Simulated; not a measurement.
# ZrTiGe4: a closer look at a trial structure, part 3 of 4

Aim: for this structure of ZrTiGe4, see whether it has a gap, which orbitals make up the states near it and how charge is shared, tighten the relaxation, test it by its phonons and get its elastic tensor.

DFT PBE, scalar-relativistic, plane waves, PAW.

## (6) Linear response at Γ

input.yaml

```yaml
crystal:
  lattice:
    - [0.0, 4.5288347987, 4.4319240838]
    - [2.5928430956, 0.0, 4.4319240838]
    - [2.5928430956, 4.5288347987, 0.0]
  atoms:
    - { symbol: Zr, position: [0.25, 0.25, 0.25] }
    - { symbol: Ti, position: [0.0, 0.0, 0.0] }
    - { symbol: Ge, position: [0.6634112347, 0.6634112347, 0.3365887653] }
    - { symbol: Ge, position: [0.3365887653, 0.3365887653, 0.6634112347] }
    - { symbol: Ge, position: [0.5843594778, 0.5843594778, 0.9156405222] }
    - { symbol: Ge, position: [0.9156405222, 0.9156405222, 0.5843594778] }
basis:
  ecutwfc: 420
kpoints:
  mp_grid: { grid: [10, 10, 10] }
hamiltonian:
  xc: pbe
scf:
  occupations: { method: fermi_dirac, width: 0.15 }
output:
  eigenvalues: true
phonons:
  method: dfpt
  eigenvectors: true
```

Command:

```
$ dft run input.yaml --threads 1 --pin off --max-ram 2560MiB --backend cpu --events-out ev --progress --plain --runs-dir out
```

Log:

```text
Warning: RAYON_NUM_THREADS=1 ignored (pool sized by the plan → 1); use --threads N
band count auto-derived: 49 (N_el = 80.0; filled up to band 40; 48 by the electrons, moments and atoms)
zone centre: on kpoints.mp_grid the ground state, and the responses unless they are solved on pairs of k-points, stand on 282 of the mesh's 1000 k-points, reduced under 2 symmetry operations, with k and −k counted as one. Each operation leaves every solved displacement unchanged or reverses it
Engine: dft, x86_64-unknown-linux-gnu
Pseudopotentials: kind: paw
Pseudopotential: Zr, paw, valence charge 12, recommended cutoff 420 eV (normal), Zr.paw
Pseudopotential: Ti, paw, valence charge 12, recommended cutoff 420 eV (normal), Ti.paw
Pseudopotential: Ge, paw, valence charge 14, recommended cutoff 420 eV (normal), Ge.paw
Functional definition: PBE
  parameter kappa = 0.804
  parameter beta = 0.06672455060314922
  exchange = pbe_x(kappa = kappa, mu = beta*pi^2/3)
  correlation = pbe_c(beta = beta)
Crystal: 6 atoms, lattice volume = 104.084 Å³
Basis set: ecut = 420 eV, 2049 PW (Γ), exchange–correlation on 96×96×96 points (8 copies of the dense FFT grid, shifted against one another)
Bands: 49, of which v1, the nominal top of the filled ones, is band 40 counted from 1 (39 counted from 0)
Symmetry: 4 space group operations
k-points: 282 of 1000 (irreducible under 2 space group operations, time reversal used)
Non-local potential: Zr, projectors of the file, l = 0: 3, l = 1: 2, l = 2: 2, l = 3: 2
Non-local potential: Ti, projectors of the file, l = 0: 3, l = 1: 2, l = 2: 3, l = 3: 1
Non-local potential: Ge, projectors of the file, l = 0: 2, l = 1: 2, l = 2: 3, l = 3: 1
PAW form: soft (Blöchl's): semilocal exchange-correlation on the pseudo side does not see the compensation charge
PAW one-centre angular grid: Zr, 590 points (default); XC on 64 Gauss nodes
PAW one-centre angular grid: Ti, 590 points (default); XC on 64 Gauss nodes
PAW one-centre angular grid: Ge, 590 points (default); XC on 64 Gauss nodes
Initial density: superposition of atomic densities (neutral atoms: chi_scale 0, normalization atom), corrected by the library's trained network
Initial wavefunctions: pseudopotential atomic-orbital guess
Functional: x = pbe(κ = 0.804, μ = 0.2195149727645171), c = pbe(β = 0.06672455060314922)
SCF iter   1: F=—  HF=-23866.316363 eV  |F-HF|=—  |Δ(HF+E_count)|=         —  Δρ=4.96e-3  dr2=4.37e-2  ethr=1.77e-3  ⟨swp⟩=5.9  Hψ=56191  notcnv=0
preconditioner: auto → Kerker (q_TF=auto, 2.611 Å⁻¹)  [metal: Δε(μ)=0.018 eV  Ē_g=19.998 eV  σ=0.150 eV  W_gap=0.03  n_scr=34 (ndim 8)  ℏωp=30.5 eV  f_vac=0.000  D(μ)=2.29/eV (n_scr^D=16)]
SCF iter   2: F=—  HF=-23866.314592 eV  |F-HF|=—  |Δ(HF+E_count)|=   1.77e-3  Δρ=2.67e-3  dr2=1.36e-2  ethr=5.46e-5  ⟨swp⟩=1.0  Hψ=16074  notcnv=0
SCF iter   3: F=—  HF=-23866.313878 eV  |F-HF|=—  |Δ(HF+E_count)|=   7.14e-4  Δρ=3.54e-4  dr2=2.25e-4  ethr=1.70e-5  ⟨swp⟩=1.5  Hψ=14040  notcnv=0
SCF iter   4: F=—  HF=-23866.313854 eV  |F-HF|=—  |Δ(HF+E_count)|=   2.41e-5  Δρ=1.21e-4  dr2=1.50e-5  ethr=2.81e-7  ⟨swp⟩=2.0  Hψ=23245  notcnv=0
SCF iter   5: F=—  HF=-23866.313843 eV  |F-HF|=—  |Δ(HF+E_count)|=   1.14e-5  Δρ=5.30e-5  dr2=4.20e-6  ethr=1.88e-8  ⟨swp⟩=2.0  Hψ=23491  notcnv=0
SCF iter   6: F=—  HF=-23866.313840 eV  |F-HF|=—  |Δ(HF+E_count)|=   2.76e-6  Δρ=1.08e-5  dr2=1.80e-7  ethr=5.25e-9  ⟨swp⟩=2.0  Hψ=16557  notcnv=0
SCF iter   7: F=—  HF=-23866.313840 eV  |F-HF|=—  |Δ(HF+E_count)|=   1.51e-8  Δρ=2.62e-6  dr2=8.03e-9  ethr=2.25e-10  ⟨swp⟩=2.5  Hψ=25120  notcnv=0
SCF iter   8: F=—  HF=-23866.313840 eV  |F-HF|=—  |Δ(HF+E_count)|=  2.11e-10  Δρ=5.80e-7  dr2=4.19e-10  ethr=1.00e-11  ⟨swp⟩=3.0  Hψ=26000  notcnv=0
SCF iter   9: F=—  HF=-23866.313840 eV  |F-HF|=—  |Δ(HF+E_count)|=  7.28e-12  Δρ=2.77e-7  dr2=5.47e-11  ethr=1.00e-12  ⟨swp⟩=2.0  Hψ=21600  notcnv=0
SCF iter  10: F=-23866.313840 eV  HF=-23866.313840 eV  |F-HF|=7.28e-12  |Δ(HF+E_count)|=  8.00e-11  Δρ=9.56e-8  dr2=6.90e-12  ethr=1.00e-12  ⟨swp⟩=5.0  Hψ=54755  notcnv=0
SCF 1 converged in 10 iterations: F = -23866.313840 eV  dr2 = 6.90e-12
DFPT response loops at Γ: preconditioner auto → Kerker (q_TF=auto, 2.611 Å⁻¹) (partly filled bands, converged f_vac=0.000); β = 1.00, the filter's whole step (`scf.mixing.beta` (0.50) is not read by the response loops under this deck's `scf.mixing.preconditioner`; to damp them name `kerker` or `kerker_dos`, under which they read `scf.mixing.beta`, and type it under 1.00, their step now; both keys bind the ground state too); Broyden in place of MSR1
the response loops of the zone centre start from zero, take more passes and end by a threshold: the memory limit or budget leaves too little room for the subspace of the ground state's own states beside the solves, or none could be made (phonons.method)
```

It took 38 min on 1 thread of Intel Xeon at 2.70GHz, shared host.

It was stopped at the time limit.

(Part 3 of 4 ends here.)
